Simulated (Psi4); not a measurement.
**GaSiH3F2 (SMILES [F][Ga]([F])[SiH3]): MP2/aug-cc-pVDZ (density fitting with def2-universal-jkfit, density fitting for correlation, sweep point 3)**

What is the vertical singlet–triplet gap of GaSiH3F2 at MP2/aug-cc-pVDZ (density fitting with def2-universal-jkfit, density fitting for correlation, sweep point 3)? 

The calculation is run with Psi4 1.11.

6 further runs of the same task are left out: 2 for a known fault of the program, 2 that didn't finish, 2 set aside as unsound or not needed.

## Step 1: The structure to begin with

GaSiH3F2: 7 atoms, total charge 0, spin state singlet. SMILES: `[F][Ga]([F])[SiH3]`. Geometry: relaxed at PBE0-D4/def2-TZVP.

Bond lengths: F1–Ga2 1.750 Å, Ga2–F3 1.749 Å, Ga2–Si4 2.387 Å, Si4–H5 1.483 Å, Si4–H6 1.483 Å, Si4–H7 1.484 Å. Angles: F1–Ga2–F3 110.4°, F1–Ga2–Si4 124.5°, F3–Ga2–Si4 125.2°, Ga2–Si4–H5 109.3°, Ga2–Si4–H6 108.8°, Ga2–Si4–H7 107.8°, H5–Si4–H6 110.6°, H5–Si4–H7 110.2°, H6–Si4–H7 110.0°.

## Step 2: The energy at MP2/aug-cc-pVDZ (density fitting with def2-universal-jkfit, density fitting for correlation, sweep point 3)

job.in reads:

```
memory 1600 mb

molecule system {
  F      0.337700    -1.716900     2.042000
  Ga     0.749800    -0.872200     0.566000
  F      2.304600    -1.409500    -0.029300
  Si    -0.636100     0.761900    -0.486900
  H      0.191200     1.594100    -1.392900
  H     -1.267600     1.599600     0.561500
  H     -1.679500     0.043100    -1.260400
  symmetry c1
}

set globals {
  basis aug-cc-pVDZ
  puream true
  scf_type df
  num_frozen_docc 16
  df_basis_scf def2-universal-jkfit
}

energy('mp2')
```

Started as:

```sh
$ psi4 job.in job.out -n 1
```

job.out:

```text
[...]
  Running in c1 symmetry.
[...]
  Nuclear repulsion =  353.836782316997471
[...]
  Multiplicity = 1
[...]
  Nalpha       = 33
  Nbeta        = 33
[...]
    Number of basis functions: 136
[...]
   @DF-RHF iter   1: -2412.33420767453845   -4.73740e+00   7.90813e-03 ADIIS/DIIS
[...]
   @DF-RHF iter  11: -2412.89621928522683    2.72848e-12   6.88493e-09 DIIS
[...]
    Orbital Energies [Eh]
    ---------------------
    Doubly Occupied:
       1A   -378.913833     2A    -68.817704     3A    -48.257723
       4A    -42.588650     5A    -42.585273     6A    -42.585035
       7A    -26.259224     8A    -26.259029     9A     -6.467960
      10A     -6.166187    11A     -4.564572    12A     -4.558193
      13A     -4.557490    14A     -4.272333    15A     -4.271971
      16A     -4.271918    17A     -1.534850    18A     -1.530964
      19A     -1.266929    20A     -1.265393    21A     -1.264411
      22A     -1.260644    23A     -1.254113    24A     -0.757467
      25A     -0.680404    26A     -0.626123    27A     -0.614687
      28A     -0.611587    29A     -0.596161    30A     -0.590006
      31A     -0.515849    32A     -0.514983    33A     -0.438324
[...]
  @DF-RHF Final Energy: -2412.89621928522683
   => Energetics <=
    Nuclear Repulsion Energy =            353.8367823169974713
    One-Electron Energy =               -4072.0260224838175418
    Two-Electron Energy =                1305.2930208815930655
    Total Energy =                      -2412.8962192852268345
[...]
 Multipole Moments:
 ------------------------------------------------------------------------------------
     Multipole            Electronic (a.u.)      Nuclear  (a.u.)        Total (a.u.)
 ------------------------------------------------------------------------------------
 L = 1.  Multiply by 2.5417464519 to convert [e a0] to [Debye]
 Dipole X            :          5.8334739           -6.6975421           -0.8640682
 Dipole Y            :         -6.7977373            7.8557275            1.0579902
 Dipole Z            :          4.4087129           -5.0778803           -0.6691675
 Magnitude           :                                                    1.5210990
[...]
```

It took 7.5 s on 1 thread of AMD EPYC 7R43 (Zen 3), shared host; peak memory 0.35 GiB.

## Step 3: The triplet, same level

calc.inp reads:

```
memory 1600 mb

molecule {
  0 3
  F      0.337700    -1.716900     2.042000
  Ga     0.749800    -0.872200     0.566000
  F      2.304600    -1.409500    -0.029300
  Si    -0.636100     0.761900    -0.486900
  H      0.191200     1.594100    -1.392900
  H     -1.267600     1.599600     0.561500
  H     -1.679500     0.043100    -1.260400
  symmetry c1
}

set globals {
  basis aug-cc-pVDZ
  reference uhf
  puream true
  scf_type df
  num_frozen_docc 16
  df_basis_scf def2-universal-jkfit
  maxiter 100
}

energy_value, wavefunction = energy('mp2', return_wfn=True)
print_variables()
```

Started as:

```sh
$ psi4 -i calc.inp -o calc.out -n 1
```

calc.out:

```text
[...]
  Running in c1 symmetry.
[...]
  Nuclear repulsion =  353.836782316997471
[...]
  Multiplicity = 3
[...]
  Nalpha       = 34
  Nbeta        = 32
[...]
    Number of basis functions: 136
[...]
   @DF-UHF iter   1: -2411.73773805194105   -4.14093e+00   8.63111e-03 DIIS/ADIIS
[...]
   @DF-UHF iter  20: -2412.71030852148579   -1.31877e-11   6.23997e-09 DIIS
[...]
   @S^2 Observed:                2.007456907E+00
[...]
    Orbital Energies [Eh]
    ---------------------
    Alpha Occupied:
       1A   -378.929951     2A    -68.890750     3A    -48.273139
       4A    -42.604381     5A    -42.602155     6A    -42.600552
       7A    -26.261631     8A    -26.260065     9A     -6.485677
      10A     -6.234893    11A     -4.581491    12A     -4.579920
      13A     -4.574300    14A     -4.347152    15A     -4.338820
      16A     -4.338060    17A     -1.537148    18A     -1.533439
      19A     -1.286574    20A     -1.284958    21A     -1.278253
      22A     -1.275049    23A     -1.274634    24A     -0.827818
      25A     -0.690504    26A     -0.628071    27A     -0.621472
      28A     -0.621159    29A     -0.605536    30A     -0.589648
      31A     -0.565293    32A     -0.558766    33A     -0.534643
      34A     -0.238438
[...]
  @DF-UHF Final Energy: -2412.71030852148579
   => Energetics <=
    Nuclear Repulsion Energy =            353.8367823169974713
    One-Electron Energy =               -4070.4987657360566118
    Two-Electron Energy =                1303.9516748975731844
    Total Energy =                      -2412.7103085214857856
  UHF NO Occupations:
  HONO-2 :   32  A 1.9980476
  HONO-1 :   33  A 1.0000000
[...]
 Multipole Moments:
 ------------------------------------------------------------------------------------
     Multipole            Electronic (a.u.)      Nuclear  (a.u.)        Total (a.u.)
 ------------------------------------------------------------------------------------
 L = 1.  Multiply by 2.5417464519 to convert [e a0] to [Debye]
 Dipole X            :          5.2588140           -6.6975421           -1.4387281
 Dipole Y            :         -6.3025274            7.8557275            1.5532001
 Dipole Z            :          3.9821437           -5.0778803           -1.0957367
 Magnitude           :                                                    2.3839060
[...]
```

Run time: 11 s. Hardware: 1 thread of AMD EPYC 7R43 (Zen 3), shared host; peak memory 0.36 GiB.

## Step 4: Results

Level: MP2/aug-cc-pVDZ (density fitting with def2-universal-jkfit, density fitting for correlation, sweep point 3), 16 core orbitals frozen.

| quantity | value |
| --- | --- |
| singlet: total energy | -2413.50730 Eh |
| singlet: HOMO energy (Hartree–Fock orbitals) | -11.93 eV |
| singlet: LUMO energy (Hartree–Fock orbitals) | 0.59 eV |
| singlet: HOMO–LUMO gap (Hartree–Fock orbitals) | 12.52 eV |
| singlet: correlation energy (16 core orbitals frozen) | -611.1 mEh |
| triplet: total energy | -2413.30684 Eh |
| triplet: HOMO energy (Hartree–Fock orbitals) (highest over α and β) | -6.49 eV |
| triplet: LUMO energy (Hartree–Fock orbitals) (lowest over α and β) | -3.28 eV |
| triplet: correlation energy (16 core orbitals frozen) | -596.5 mEh |
| triplet: ⟨S²⟩ of the reference determinant | 2.007 |
| vertical energy of the triplet above the singlet | 5.455 eV |

**Reading.** At this shape the triplet lies 5.45 eV (126 kcal/mol) above the singlet.
